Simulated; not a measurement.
# SiS2: the cost of one run

Method: DFT PBE, scalar-relativistic, plane waves, PAW.

### Step 1. Starting point

It takes space group P-4m2 (No. 115, tetragonal). Conventional cell: a = 3.384 Å, b = 3.384 Å, c = 28.805 Å, α = 90.00°, β = 90.00°, γ = 90.00°. Si (site symmetry -4m2) is surrounded by 4 S at 2.17 Å. S (site symmetry 2mm) has 2 Si at 2.17 Å as nearest neighbours.

Structure file:

```
Si S
1.0
     3.38404    0.00000    0.00000
     0.00000    3.38404    0.00000
     0.00000    0.00000   28.80452
Si S
1 2
Direct
  0.00000 0.00000 0.29509
  0.00000 0.50000 0.34209
  0.50000 0.00000 0.24810
```

The cell was relaxed beforehand at this level, from a generated guess; it is a trial structure. At a tolerance of 0.02 Å it has layer group p-4m2 (No. 59); it has 3.82 Å²/atom, an uncorrected energy of -0.58 eV/atom over the elements.

Only a and b are periodic; c spans vacuum, so the box's volume, pressure and space group aren't properties of the sheet.

### Step 2. Static run: bands, density of states and charges

File input.yaml:

```yaml
crystal:
  lattice:
    - [3.3840404246, 0.0, 0.0]
    - [0.0, 3.3840404246, 0.0]
    - [0.0, 0.0, 28.80451848]
  atoms:
    - { symbol: Si, position: [0.0, 0.0, 0.2950925913] }
    - { symbol: S, position: [0.0, 0.5, 0.3420865684] }
    - { symbol: S, position: [0.5, 0.0, 0.2480986143] }
  periodic: [true, true, false]
basis:
  ecutwfc: 420
kpoints:
  mp_grid: { grid: [8, 8, 1] }
  band_path:
    path: [[0.0, 0.0, 0.0], [0.0, 0.5, 0.0], [0.5, 0.5, 0.0], [0.0, 0.0, 0.0]]
    npoints: 14
hamiltonian:
  xc: pbe
scf:
  occupations: { method: gaussian, width: 0.02 }
  n_extra_bands: 7
output:
  forces: true
  stress: true
  eigenvalues: true
  populations: true
  dos: { projected: true, de: 0.02, nscf_kmesh: { grid: [12, 12, 1] } }
  bader: true
  write_density: true
  write_potential: true
  elf: true
  volumetric_format: npy
```

Started as:

```bash
dft run input.yaml --threads 1 --pin off --max-ram 2048MiB --backend cpu --events-out ev --progress --plain --runs-dir out
```

**Question.** How long does this run take on 1 thread of Arm Neoverse V1, shared host, and how much memory does it need?

About 61 s, with a peak of 0.45 GiB.
